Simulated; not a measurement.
# BaN2: which structure is lowest, part 2 of 3

Aim: relax 2 candidate structures of BaN2 by the same steps and rank them by energy.

DFT PBE, scalar-relativistic, plane waves, PAW.

## Step 6: Probe: one point at the start (candidate B)

File input.yaml:

```yaml
crystal:
  lattice:
    - [0.0, 3.7376310234, 3.7376310234]
    - [3.7376310234, 0.0, 3.7376310234]
    - [3.7376310234, 3.7376310234, 0.0]
  atoms:
    - { symbol: Ba, position: [0.0, 0.0, 0.0] }
    - { symbol: Ba, position: [0.25, 0.25, 0.25] }
    - { symbol: "N", position: [0.625, 0.625, 0.625] }
    - { symbol: "N", position: [0.125, 0.625, 0.625] }
    - { symbol: "N", position: [0.625, 0.625, 0.125] }
    - { symbol: "N", position: [0.625, 0.125, 0.625] }
basis:
  ecutwfc: 420
kpoints:
  mp_grid: { grid: [4, 4, 4] }
hamiltonian:
  xc: pbe
scf:
  occupations: { method: gaussian, width: 0.1 }
  lower_state_search: "off"
output:
  forces: true
  stress: true
  eigenvalues: true
```

Command:

```console
> dft run input.yaml --threads 1 --pin off --max-ram 2560MiB --backend cpu --events-out ev --progress --plain --runs-dir out
```

What it wrote, shortened:

```text
[...]
SCF converged after 6 iterations
Free energy (F): -13425.116146 eV
[...]
E sigma→0 (E₀):  -13425.096137 eV
Entropy (-TS):   -0.040017 eV (-6.670 meV/atom)
Fermi energy:    8.630682 eV
[...]
--- Forces (eV/Å), atoms counted from 1 ---
  atom   1  Ba     0.00000000     0.00000000     0.00000000
  atom   2  Ba     0.00000000    -0.00000000    -0.00000000
  atom   3  N      0.00000000    -0.00000000     0.00000000
  atom   4  N      0.00000000     0.00000000     0.00000000
  atom   5  N      0.00000000    -0.00000000    -0.00000000
  atom   6  N      0.00000000     0.00000000    -0.00000000
[...]
--- Stress (GPa, compression-positive) ---
      -10.356059      -0.000000      -0.000000
       -0.000000     -10.356059      -0.000000
        0.000000       0.000000     -10.356059
  P = ⅓ Tr σ = -10.3561 GPa (-103.561 kbar)
--- Band table (eV; the first three rows and the last of 8) ---
[... band rows left out ...]
[...]
```

It took 1.8 s on 1 thread of Arm Neoverse V2, shared host; peak memory 0.33 GiB.

Read-out: pressure -10.4 GPa, largest force 0.00 eV/Å, gap on this mesh none (metal). With stress or forces this large, a rough relaxation on a coarse mesh goes ahead of the careful one.

## Step 7: Coarse relaxation (candidate B)

input.yaml, as its differences from that of step 6:

```diff
@@ -25 +25,6 @@
   eigenvalues: true
+relax:
+  adjacent_minimum: "off"
+  f_tol: 0.04
+  max_steps: 70
+  cell: { stress_tol: 0.4 }
```

Command:

```console
> dft run input.yaml --threads 1 --pin off --max-ram 2560MiB --backend cpu --events-out ev --progress --plain --runs-dir out
```

What it wrote:

```text
Warning: RAYON_NUM_THREADS=1 ignored (pool sized by the plan → 1); use --threads N
Engine: dft, aarch64-unknown-linux-gnu
Pseudopotentials: kind: paw
Pseudopotential: Ba, paw, valence charge 10, recommended cutoff 420 eV (normal), Ba.paw
Pseudopotential: N, paw, valence charge 5, recommended cutoff 420 eV (normal), N.paw
Functional definition: PBE
  parameter kappa = 0.804
  parameter beta = 0.06672455060314922
  exchange = pbe_x(kappa = kappa, mu = beta*pi^2/3)
  correlation = pbe_c(beta = beta)
Crystal: 6 atoms, lattice volume = 104.429 Å³
Basis set: ecut = 420 eV, 2085 PW (Γ), exchange–correlation on 72×72×72 points (8 copies of the dense FFT grid, shifted against one another)
Bands: 26, of which v1, the nominal top of the filled ones, is band 20 counted from 1 (19 counted from 0)
Symmetry: 48 space group operations
Space group: Fd-3m (ITA 227), of the structure as read, at distance tolerance 4.7e-5 Å
k-points: 8 of 64
Non-local potential: Ba, projectors of the file, l = 0: 3, l = 1: 2, l = 2: 2, l = 3: 2
Non-local potential: N, projectors of the file, l = 0: 2, l = 1: 2, l = 2: 1
PAW form: soft (Blöchl's): semilocal exchange-correlation on the pseudo side does not see the compensation charge
PAW one-centre angular grid: Ba, 194 points (default); XC on 64 Gauss nodes
PAW one-centre angular grid: N, 110 points (default); XC on 64 Gauss nodes
Initial density: superposition of atomic densities (neutral atoms: chi_scale 0, normalization atom), corrected by the library's trained network
Initial wavefunctions: pseudopotential atomic-orbital guess
Functional: x = pbe(κ = 0.804, μ = 0.2195149727645171), c = pbe(β = 0.06672455060314922)
SCF iter   1: F=—  HF=-13425.117067 eV  |F-HF|=—  |Δ(HF+E_count)|=         —  Δρ=2.93e-3  dr2=1.16e-2  ethr=1.77e-3  ⟨swp⟩=8.5  Hψ=1135  notcnv=0
preconditioner: auto → Kerker (q_TF=auto, 2.325 Å⁻¹)  [metal: Δε(μ)=0.094 eV  Ē_g=9.475 eV  σ=0.100 eV  W_gap=0.49  n_scr=14 (ndim 8)  ℏωp=21.8 eV  f_vac=0.000  D(μ)=7.96/eV (n_scr^D=88)]
SCF iter   2: F=—  HF=-13425.116087 eV  |F-HF|=—  |Δ(HF+E_count)|=   9.80e-4  Δρ=1.16e-3  dr2=2.29e-3  ethr=2.90e-5  ⟨swp⟩=2.4  Hψ=385  notcnv=0  defer=1
SCF iter   3: F=—  HF=-13425.116144 eV  |F-HF|=—  |Δ(HF+E_count)|=   5.68e-5  Δρ=4.34e-4  dr2=3.27e-4  ethr=5.73e-6  ⟨swp⟩=2.0  Hψ=257  notcnv=0  defer=1
SCF iter   4: F=—  HF=-13425.116107 eV  |F-HF|=—  |Δ(HF+E_count)|=   3.73e-5  Δρ=8.85e-5  dr2=1.13e-5  ethr=8.18e-7  ⟨swp⟩=2.2  Hψ=348  notcnv=0  defer=1
SCF iter   5: F=—  HF=-13425.116145 eV  |F-HF|=—  |Δ(HF+E_count)|=   3.86e-5  Δρ=2.30e-5  dr2=3.70e-7  ethr=2.82e-8  ⟨swp⟩=2.2  Hψ=354  notcnv=0  defer=1
SCF iter   6: F=-13425.116146 eV  HF=-13425.116146 eV  |F-HF|=6.99e-9  |Δ(HF+E_count)|=   1.40e-7  Δρ=4.69e-6  dr2=2.49e-8  ethr=2.50e-10  ⟨swp⟩=7.9  Hψ=1039  notcnv=0
SCF 1 converged in 6 iterations: F = -13425.116146 eV  dr2 = 2.49e-8
relax step   1: F+E_penalty+E_count = -13425.11614563 eV  Δ(F+E_penalty+E_count) = +0.000e0 eV  max|allowed force component| = 1.156e-17 eV/Å  Δτ_max = 0.0000 Å  P = -10.356 GPa  Ω = 104.429 Å³  (6 SCF iters, dr2 threshold 1.00e-7 eV, accepted)
Crystal: 6 atoms, lattice volume = 89.888 Å³
Basis set: ecut = 420 eV, 1807 PW (Γ), exchange–correlation on 72×72×72 points (8 copies of the dense FFT grid, shifted against one another)
Initial density: handed on by an earlier stage of this run
Initial wavefunctions: those handed on with the density
iter 1 solved again at ethr=9.50e-4 eV; its pass at ethr=3.10e-3 eV (dr2=3.80e-1 eV) is discarded
SCF iter   1: F=—  HF=-13425.836671 eV  |F-HF|=—  |Δ(HF+E_count)|=         —  Δρ=1.49e-2  dr2=3.80e-1  ethr=9.50e-4  ⟨swp⟩=1.0  Hψ=1286  notcnv=0
preconditioner: auto → Kerker (q_TF=auto, 2.384 Å⁻¹)  [metal: Δε(μ)=0.031 eV  Ē_g=9.883 eV  σ=0.100 eV  W_gap=0.18  n_scr=14 (ndim 8)  ℏωp=23.5 eV  f_vac=0.000  D(μ)=6.40/eV (n_scr^D=64)]
SCF iter   2: F=—  HF=-13425.758860 eV  |F-HF|=—  |Δ(HF+E_count)|=   7.78e-2  Δρ=7.47e-3  dr2=1.21e-1  ethr=9.49e-4  ⟨swp⟩=2.1  Hψ=277  notcnv=0
SCF iter   3: F=—  HF=-13425.721638 eV  |F-HF|=—  |Δ(HF+E_count)|=   3.72e-2  Δρ=2.41e-3  dr2=1.08e-2  ethr=3.02e-4  ⟨swp⟩=2.0  Hψ=263  notcnv=0
SCF iter   4: F=—  HF=-13425.718861 eV  |F-HF|=—  |Δ(HF+E_count)|=   2.78e-3  Δρ=6.70e-4  dr2=3.93e-4  ethr=2.71e-5  ⟨swp⟩=2.5  Hψ=356  notcnv=0  defer=2
SCF iter   5: F=—  HF=-13425.718904 eV  |F-HF|=—  |Δ(HF+E_count)|=   4.34e-5  Δρ=1.20e-4  dr2=4.62e-6  ethr=9.83e-7  ⟨swp⟩=2.2  Hψ=359  notcnv=0  defer=2
SCF iter   6: F=-13425.718909 eV  HF=-13425.718908 eV  |F-HF|=7.27e-9  |Δ(HF+E_count)|=   4.12e-6  Δρ=1.55e-5  dr2=1.26e-7  ethr=1.50e-9  ⟨swp⟩=8.6  Hψ=1144  notcnv=0
SCF 2 converged in 6 iterations: F = -13425.718909 eV  dr2 = 1.26e-7
relax step   2: F+E_penalty+E_count = -13425.71890850 eV  Δ(F+E_penalty+E_count) = -6.028e-1 eV  max|allowed force component| = 8.095e-18 eV/Å  Δτ_max = 0.0000 Å  P = -0.800 GPa  Ω = 89.888 Å³  energy of the carried Pulay correction = +3.445e-2 eV  (6 SCF iters, dr2 threshold 6.00e-7 eV, accepted)
Crystal: 6 atoms, lattice volume = 88.854 Å³
iter 1 solved again at ethr=5.51e-6 eV; its pass at ethr=3.10e-3 eV (dr2=2.20e-3 eV) is discarded
SCF iter   1: F=—  HF=-13425.724097 eV  |F-HF|=—  |Δ(HF+E_count)|=         —  Δρ=1.19e-3  dr2=2.32e-3  ethr=5.51e-6  ⟨swp⟩=2.4  Hψ=1128  notcnv=0
preconditioner: auto → Kerker (q_TF=auto, 2.388 Å⁻¹)  [metal: Δε(μ)=0.050 eV  Ē_g=9.850 eV  σ=0.100 eV  W_gap=0.26  n_scr=14 (ndim 8)  ℏωp=23.6 eV  f_vac=0.000  D(μ)=7.61/eV (n_scr^D=88)]
SCF iter   2: F=—  HF=-13425.723623 eV  |F-HF|=—  |Δ(HF+E_count)|=   4.74e-4  Δρ=6.03e-4  dr2=7.72e-4  ethr=5.51e-6  ⟨swp⟩=1.1  Hψ=209  notcnv=0
SCF iter   3: F=—  HF=-13425.723376 eV  |F-HF|=—  |Δ(HF+E_count)|=   2.47e-4  Δρ=1.96e-4  dr2=7.18e-5  ethr=1.93e-6  ⟨swp⟩=2.4  Hψ=277  notcnv=0
SCF iter   4: F=—  HF=-13425.723360 eV  |F-HF|=—  |Δ(HF+E_count)|=   1.63e-5  Δρ=5.54e-5  dr2=2.61e-6  ethr=1.80e-7  ⟨swp⟩=2.0  Hψ=259  notcnv=0
iter 5 did not close the SCF: its close was put off for the readings that it lacked (scf_convergence_deferred on its scf_iter line)
SCF iter   5: F=-13425.723360 eV  HF=-13425.723360 eV  |F-HF|=1.88e-8  |Δ(HF+E_count)|=   4.96e-8  Δρ=9.67e-6  dr2=3.47e-8  ethr=6.52e-9  ⟨swp⟩=2.0  Hψ=337  notcnv=0
SCF iter   6: F=-13425.723360 eV  HF=-13425.723360 eV  |F-HF|=2.87e-10  |Δ(HF+E_count)|=   2.27e-8  Δρ=1.10e-6  dr2=5.65e-10  ethr=8.67e-11  ⟨swp⟩=2.1  Hψ=649  notcnv=0
SCF 3 converged in 6 iterations: F = -13425.723360 eV  dr2 = 5.65e-10
relax step   3: F+E_penalty+E_count = -13425.72335995 eV  Δ(F+E_penalty+E_count) = -4.451e-3 eV  max|allowed force component| = 1.735e-17 eV/Å  Δτ_max = 0.0000 Å  P = +0.252 GPa  Ω = 88.854 Å³  energy of the carried Pulay correction = +3.710e-2 eV  (6 SCF iters, dr2 threshold 6.00e-7 eV, accepted)
Initial wavefunctions: pseudopotential atomic-orbital guess (no wavefunctions were taken with the density)
iter 1 solved again at ethr=2.35e-7 eV; its pass at ethr=3.10e-3 eV (dr2=9.42e-5 eV) is discarded
SCF iter   1: F=—  HF=-13425.705893 eV  |F-HF|=—  |Δ(HF+E_count)|=         —  Δρ=4.83e-4  dr2=2.89e-5  ethr=2.35e-7  ⟨swp⟩=3.0  Hψ=1631  notcnv=0
preconditioner: auto → Kerker (q_TF=auto, 2.388 Å⁻¹)  [metal: Δε(μ)=0.053 eV  Ē_g=9.845 eV  σ=0.100 eV  W_gap=0.28  n_scr=14 (ndim 8)  ℏωp=23.6 eV  f_vac=0.000  D(μ)=7.70/eV (n_scr^D=88)]
SCF iter   2: F=—  HF=-13425.705978 eV  |F-HF|=—  |Δ(HF+E_count)|=   8.54e-5  Δρ=2.43e-4  dr2=5.75e-6  ethr=7.22e-8  ⟨swp⟩=2.0  Hψ=331  notcnv=0
SCF iter   3: F=—  HF=-13425.706014 eV  |F-HF|=—  |Δ(HF+E_count)|=   3.52e-5  Δρ=4.45e-5  dr2=3.42e-7  ethr=1.44e-8  ⟨swp⟩=2.0  Hψ=354  notcnv=0
SCF iter   4: F=—  HF=-13425.706011 eV  |F-HF|=—  |Δ(HF+E_count)|=   2.75e-6  Δρ=1.91e-6  dr2=5.01e-9  ethr=8.55e-10  ⟨swp⟩=2.0  Hψ=354  notcnv=0
iter 5 did not close the SCF: its close was put off for the readings that it lacked (scf_convergence_deferred on its scf_iter line)
SCF iter   5: F=-13425.706011 eV  HF=-13425.706011 eV  |F-HF|=2.69e-10  |Δ(HF+E_count)|=  2.18e-10  Δρ=6.11e-7  dr2=5.38e-10  ethr=1.25e-11  ⟨swp⟩=2.2  Hψ=349  notcnv=0
SCF iter   6: F=-13425.706011 eV  HF=-13425.706011 eV  |F-HF|=1.82e-12  |Δ(HF+E_count)|=  1.11e-10  Δρ=1.13e-7  dr2=8.82e-12  ethr=1.35e-12  ⟨swp⟩=2.0  Hψ=657  notcnv=0
SCF 4 converged in 6 iterations: F = -13425.706011 eV  dr2 = 8.82e-12
relax step   4: F+E_penalty+E_count = -13425.70601081 eV  Δ(F+E_penalty+E_count) = +1.735e-2 eV  max|allowed force component| = 1.214e-17 eV/Å  Δτ_max = 0.0000 Å  P = -0.113 GPa  Ω = 88.854 Å³  stress off target by 1.13e-1 GPa  SCF on the basis re-selected at this cell (its energy is not comparable with the rows above)  (6 SCF iters)
basis re-selected at this cell: Δ(F+E_penalty+E_count) = +1.735e-2 eV, ΔP = -0.366 GPa vs the last step (what re-selecting the basis moved, of the pressure what is left beyond the Pulay correction that the steps carried, after the strain that the cell walked since its last selection, with what the two solves' SCF thresholds leave and, on support functions, any second-order correction that the steps lacked; it is no measure of the basis error at this ecutwfc). This SCF's stress stands 1.13e-1 GPa from its target on what of the cell is left free (relax.cell.stress_tol is 4.00e-1 GPa) and its largest allowed force component is 1.21e-17 eV/Å (relax.f_tol is 4.00e-2 eV/Å): within both
SCF converged after 6 iterations
Free energy (F): -13425.706011 eV
Harris-Foulkes:  -13425.706011 eV  (|F-HF|=1.82e-12)
Internal energy: -13425.667505 eV  (E = F + TS)
E sigma→0 (E₀):  -13425.686758 eV
Entropy (-TS):   -0.038506 eV (-6.418 meV/atom)
Fermi energy:    10.738595 eV
--- Per-component energies (eV) ---
  E_band       = 41.043824
  E_kinetic    = 827.809493
  E_local      = -848.428999  (includes V_loc(G=0)·N_el)
  E_nonlocal   = 303.044057
  E_hartree    = 234.657880
  E_xc         = -571.513746
  E_vxc        = -570.168313  (∫ρ·V_xc dr)
  E_paw        = -10954.478469  (= ΣΔE_a)
  E_vpaw       = -140.528461  (= ΣTr[D̂ρ^β])
  E_aug_tail   = 0.000294  (compensation charges beyond the density's cutoff)
  E_ewald      = -2416.758014
  E_smearing   = -0.038506  (= −TS)
  E_closure    = 0.000000  (closes the sum)
  Σ components = -13425.706011   (vs F -13425.706011, Δ=0.00e0)
--- Forces (eV/Å), atoms counted from 1 ---
  atom   1  Ba    -0.00000000    -0.00000000    -0.00000000
  atom   2  Ba     0.00000000     0.00000000     0.00000000
  atom   3  N      0.00000000    -0.00000000    -0.00000000
  atom   4  N      0.00000000    -0.00000000    -0.00000000
  atom   5  N      0.00000000    -0.00000000     0.00000000
  atom   6  N      0.00000000    -0.00000000    -0.00000000
  max |Σ_I F_I| component: 3.47e-18 eV/Å
--- Stress (GPa, compression-positive) ---
       -0.113366       0.000000       0.000000
        0.000000      -0.113366       0.000000
        0.000000       0.000000      -0.113366
  P = ⅓ Tr σ = -0.1134 GPa (-1.134 kbar)
--- Band table (eV; the first three rows and the last of 8) ---
  k-point 0: bands = ["-16.8563", "-15.3685", "-3.8371", "-2.5882", "-2.5882", "-2.5882", "-0.9313", "-0.9313", "-0.9313", "-0.8732", "-0.8732", "-0.8732", "5.8968", "7.1518", "7.1518", "8.0769", "8.0769", "8.0769", "11.5704", "11.5704", "11.5704", "12.8161", "12.8161", "12.8161", "15.6889", "15.6889"]
  k-point 1: bands = ["-16.7116", "-15.5416", "-4.2251", "-2.7366", "-2.7366", "-2.5274", "-1.2185", "-1.2185", "-1.1532", "-0.4090", "-0.4090", "-0.0525", "6.4963", "7.7854", "7.8055", "7.8055", "8.1562", "8.1562", "10.7799", "10.7799", "11.6121", "11.8086", "12.6651", "12.6651", "15.5853", "15.6505"]
  k-point 2: bands = ["-16.5055", "-15.7751", "-4.6564", "-2.8416", "-2.8416", "-2.1296", "-1.4265", "-1.4265", "-0.7671", "-0.3231", "-0.0346", "-0.0346", "6.9192", "7.8932", "7.8932", "9.0609", "9.3080", "9.3080", "9.6429", "9.6429", "10.1114", "11.6546", "12.5150", "12.5150", "14.0532", "15.6140"]
  k-point 7: bands = ["-16.1487", "-16.1487", "-4.2317", "-4.2317", "-2.2428", "-2.2428", "-1.5349", "-1.5349", "-0.2890", "-0.2890", "0.2349", "0.2349", "8.0835", "8.0835", "8.1825", "8.1825", "9.3145", "9.3145", "9.6860", "9.6860", "10.6902", "10.6902", "11.9715", "11.9715", "14.1971", "14.1971"]
--- Relaxed structure (3 steps of the walk, 3 accepted, 1 SCFs on fresh bases) ---
  F+E_penalty+E_count = -13425.70601081 eV   max|allowed force component| = 1.214e-17 eV/Å   (the final SCF, on the basis selected at the relaxed cell)
  cell:  # Å, volume = 88.8541 Å³
    - [-4.721180649229821e-34, 3.541733444592079, 3.541733444592079]
    - [3.541733444592079, -6.751367943586657e-34, 3.541733444592079]
    - [3.541733444592079, 3.541733444592079, -8.924862576368682e-34]
  atoms:
    - { symbol: Ba, position: [-1.7446251155047697e-33, 1.130419878194788e-33, 8.512478783028899e-34] }
    - { symbol: Ba, position: [0.24999999999999997, 0.24999999999999997, 0.24999999999999997] }
    - { symbol: N, position: [0.6249999999999999, 0.6249999999999999, 0.6249999999999999] }
    - { symbol: N, position: [0.125, 0.6249999999999999, 0.6249999999999998] }
    - { symbol: N, position: [0.6249999999999999, 0.6249999999999999, 0.125] }
    - { symbol: N, position: [0.6249999999999999, 0.125, 0.6249999999999998] }
```

Wall time 7 s (1 thread of Arm Neoverse V2, shared host); peak memory 0.34 GiB.

Step by step:

| step | energy from step 1 (eV/cell) | largest force component (eV/Å) | pressure (GPa) | volume (Å³) |
| --- | --- | --- | --- | --- |
| 1 | 0.0000 | 0.0000 | -10.36 | 104.43 |
| 2 | -0.6028 | 0.0000 | -0.80 | 89.89 |
| 3 | -0.6072 | 0.0000 | 0.25 | 88.85 |
| 4 | -0.5899 | 0.0000 | -0.11 | 88.85 |

Step 1 is the start. Step 4 repeats the geometry before it on a plane-wave basis chosen anew for that cell, so its energy need not be comparable with the rows above.

Lengths and angles in the start's conventional setting:

|  | before | after | change |
| --- | --- | --- | --- |
| a (Å) | 7.475 | 7.083 | -5.2 % |
| b (Å) | 7.475 | 7.083 | -5.2 % |
| c (Å) | 7.475 | 7.083 | -5.2 % |
| volume (Å³/atom) | 17.40 | 14.81 | -14.9 % |
| shortest distance (Å) | 2.643 | 2.504 | -5.2 % |
| space group (0.01 Å) | Fd-3m | Fd-3m | same |

Forces and stress were held to the start's 48 operations: a distortion of lower symmetry was not tested.

(Continued in part 3 of 3.)
